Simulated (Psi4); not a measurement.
# C2H3AlF2 (SMILES C=[CH][Al]([F])[F]): CCSD(T)/def2-SVP

Aim: the energy change on altering one bond length of C2H3AlF2 at CCSD(T)/def2-SVP, from 2 runs. Input form: an ASE script.

The calculation is run with Psi4 1.11.

2 further runs of the same task are left out: 2 set aside as unsound or not needed. Runs told in other sessions of the task aren't counted.

## (1) The system as given

The species is C2H3AlF2 (8 atoms), meant as a singlet with charge 0. As SMILES, `C=[CH][Al]([F])[F]`. Geometry: relaxed at PBE0-D4/def2-TZVP.

Bond lengths: C1–C2 1.335 Å, C2–Al3 1.916 Å, Al3–F4 1.642 Å, Al3–F5 1.643 Å, C1–H6 1.087 Å, C1–H7 1.088 Å, C2–H8 1.089 Å. Angles: C1–C2–Al3 120.5°, C2–Al3–F4 122.8°, C2–Al3–F5 119.7°, F4–Al3–F5 117.5°, C1–C2–H8 117.7°, Al3–C2–H8 121.8°, C2–C1–H6 122.1°, C2–C1–H7 122.3°, H6–C1–H7 115.6°.

## (2) A single-point energy at CCSD(T)/def2-SVP

Input file run.py:

```python
import numpy as np
from ase.calculators.psi4 import Psi4
from ase import Atoms

a = Atoms(['C', 'C', 'Al', 'F', 'F', 'H', 'H', 'H'], positions=[
    [0.445300, 0.001300, 1.323800],
    [-0.228200, -0.569400, 0.322600],
    [-0.280600, 0.251400, -1.407900],
    [-1.090500, -0.401900, -2.677800],
    [0.509600, 1.669800, -1.660300],
    [0.981300, 0.938700, 1.198400],
    [0.494600, -0.438800, 2.317600],
    [-0.739400, -1.508200, 0.528100],
])
calc = Psi4(atoms=a, method='ccsd(t)', basis='def2-SVP', memory='2200MB', num_threads=1, charge=0, multiplicity=1, label='calc')
calc.psi4.set_options({'puream': True, 'e_convergence': 1e-09, 'd_convergence': 1e-08, 'scf_type': 'pk', 'num_frozen_docc': 9})
a.calc = calc

print(f'energy: {a.get_potential_energy():.6f} eV')
```

Command:

```bash
$ python run.py
```

calc.dat:

```text
[...]
  Running in c1 symmetry.
[...]
  Nuclear repulsion =  202.225490550391129
[...]
  Multiplicity = 1
[...]
  Nalpha       = 23
  Nbeta        = 23
[...]
    Number of basis functions: 89
[...]
   @RHF iter   1:  -517.98458663915926   -1.38545e+00   6.31198e-03 DIIS/ADIIS
[...]
   @RHF iter  12:  -518.12080047374070   -1.93268e-12   4.54378e-09 DIIS
[...]
    Orbital Energies [Eh]
    ---------------------
    Doubly Occupied:
       1A    -58.492368     2A    -26.249765     3A    -26.249710
       4A    -11.266772     5A    -11.232073     6A     -4.925299
       7A     -3.245350     8A     -3.244507     9A     -3.242072
      10A     -1.520246    11A     -1.511499    12A     -1.035062
      13A     -0.782139    14A     -0.694765    15A     -0.661170
      16A     -0.650751    17A     -0.634548    18A     -0.633267
      19A     -0.620698    20A     -0.611833    21A     -0.580193
      22A     -0.458190    23A     -0.400231
[...]
  @RHF Final Energy:  -518.12080047374070
   => Energetics <=
    Nuclear Repulsion Energy =            202.2254905503911289
    One-Electron Energy =               -1122.8075676959292650
    Two-Electron Energy =                 402.4612766717975205
    Total Energy =                       -518.1208004737407009
[...]
 Multipole Moments:
 ------------------------------------------------------------------------------------
     Multipole            Electronic (a.u.)      Nuclear  (a.u.)        Total (a.u.)
 ------------------------------------------------------------------------------------
 L = 1.  Multiply by 2.5417464519 to convert [e a0] to [Debye]
 Dipole X            :         -1.3985370            1.4983895            0.0998525
 Dipole Y            :          2.0459997           -2.3740520           -0.3280523
 Dipole Z            :         -8.2509840            9.1874944            0.9365103
 Magnitude           :                                                    0.9973166
[...]
      * MP2 total energy                      = -518.812157123992392
[...]
      * CCSD total energy                     = -518.841102933055026
[...]
      * CCSD(T) total energy                  = -518.857790738553263
```

The script printed:

```text
energy: -14118.839636 eV
```

Wall time 39 s (1 thread of Intel Xeon Platinum 8488C (Sapphire Rapids), shared host); peak memory 0.56 GiB.

## (3) The distorted shape

Input file c2h3alf2_ase.py:

```python
import numpy as np
from ase.calculators.psi4 import Psi4
from ase import Atoms

a = Atoms(['C', 'C', 'Al', 'F', 'F', 'H', 'H', 'H'], positions=[
    [0.177309, -0.467385, 1.386498],
    [-0.496191, -1.038085, 0.385298],
    [-0.548591, -0.217285, -1.345202],
    [-1.358491, -0.870585, -2.615102],
    [0.241609, 1.201115, -1.597602],
    [0.981300, 0.938700, 1.198400],
    [0.226609, -0.907485, 2.380298],
    [-1.007391, -1.976885, 0.590798],
])
calc = Psi4(atoms=a, method='ccsd(t)', basis='def2-SVP', memory='2200MB', num_threads=1, charge=0, multiplicity=1, label='calc', reference='rhf')
calc.psi4.set_options({'puream': True, 'e_convergence': 1e-09, 'd_convergence': 1e-08, 'scf_type': 'pk', 'num_frozen_docc': 9})
a.calc = calc

print(f'energy: {a.get_potential_energy():.6f} eV')
```

Command:

```bash
$ python c2h3alf2_ase.py
```

calc.dat:

```text
[...]
  Running in c1 symmetry.
[...]
  Nuclear repulsion =  200.738402300069311
[...]
  Multiplicity = 1
[...]
  Nalpha       = 23
  Nbeta        = 23
[...]
    Number of basis functions: 89
[...]
   @RHF iter   1:  -517.88772609690864   -1.53031e+00   6.40355e-03 ADIIS/DIIS
[...]
   @RHF iter  12:  -518.03311423616947   -2.84217e-12   7.07517e-09 DIIS
[...]
    Orbital Energies [Eh]
    ---------------------
    Doubly Occupied:
       1A    -58.496485     2A    -26.251942     3A    -26.248836
       4A    -11.312987     5A    -11.239919     6A     -4.928947
       7A     -3.249105     8A     -3.248155     9A     -3.245862
      10A     -1.521103    11A     -1.511817    12A     -1.031793
      13A     -0.758130    14A     -0.692767    15A     -0.661602
      16A     -0.644639    17A     -0.636084    18A     -0.635238
      19A     -0.621061    20A     -0.611606    21A     -0.524810
      22A     -0.426633    23A     -0.407865
[...]
  @RHF Final Energy:  -518.03311423616947
   => Energetics <=
    Nuclear Repulsion Energy =            200.7384023000693105
    One-Electron Energy =               -1119.7282605835314371
    Two-Electron Energy =                 400.9567440472926592
    Total Energy =                       -518.0331142361694674
[...]
 Multipole Moments:
 ------------------------------------------------------------------------------------
     Multipole            Electronic (a.u.)      Nuclear  (a.u.)        Total (a.u.)
 ------------------------------------------------------------------------------------
 L = 1.  Multiply by 2.5417464519 to convert [e a0] to [Debye]
 Dipole X            :         -1.7593927            1.7496279           -0.0097648
 Dipole Y            :          1.4512983           -1.9346653           -0.4833670
 Dipole Z            :         -8.2359591            9.1287157            0.8927566
 Magnitude           :                                                    1.0152603
[...]
      * MP2 total energy                      = -518.733503168765878
[...]
      * CCSD total energy                     = -518.765271334381737
[...]
      * CCSD(T) total energy                  = -518.783883483191744
```

Standard output:

```text
energy: -14116.828517 eV
```

Wall time 41 s (1 thread of Intel Xeon Platinum 8488C (Sapphire Rapids), shared host); peak memory 0.56 GiB.

## (4) Results

Level: CCSD(T)/def2-SVP, 9 core orbitals frozen.

| quantity | value |
| --- | --- |
| first shape: total energy | -518.85779 Eh |
| first shape: HOMO energy (Hartree–Fock orbitals) | -10.89 eV |
| first shape: LUMO energy (Hartree–Fock orbitals) | 2.09 eV |
| first shape: HOMO–LUMO gap (Hartree–Fock orbitals) | 12.98 eV |
| first shape: correlation energy (9 core orbitals frozen) | -737.0 mEh |
| first shape: (T) correction | -16.69 mEh |
| first shape: T1 diagnostic | 0.013 |
| distorted shape: total energy | -518.78388 Eh |
| distorted shape: HOMO energy (Hartree–Fock orbitals) | -11.10 eV |
| distorted shape: LUMO energy (Hartree–Fock orbitals) | 2.04 eV |
| distorted shape: HOMO–LUMO gap (Hartree–Fock orbitals) | 13.14 eV |
| distorted shape: correlation energy (9 core orbitals frozen) | -750.8 mEh |
| distorted shape: (T) correction | -18.61 mEh |
| distorted shape: T1 diagnostic | 0.014 |
| energy change with the C1–H6 bond stretched from 1.087 to 1.631 Å | 2.011 eV |

What this shows: With the C1–H6 bond stretched from 1.087 to 1.631 Å the energy rises by 2.01 eV (194 kJ/mol). The first shape isn't relaxed at this level, so the change isn't measured from a minimum. The triples (first shape) make up 2.3 % of the correlation energy. The triples (distorted shape) make up 2.5 % of the correlation energy.
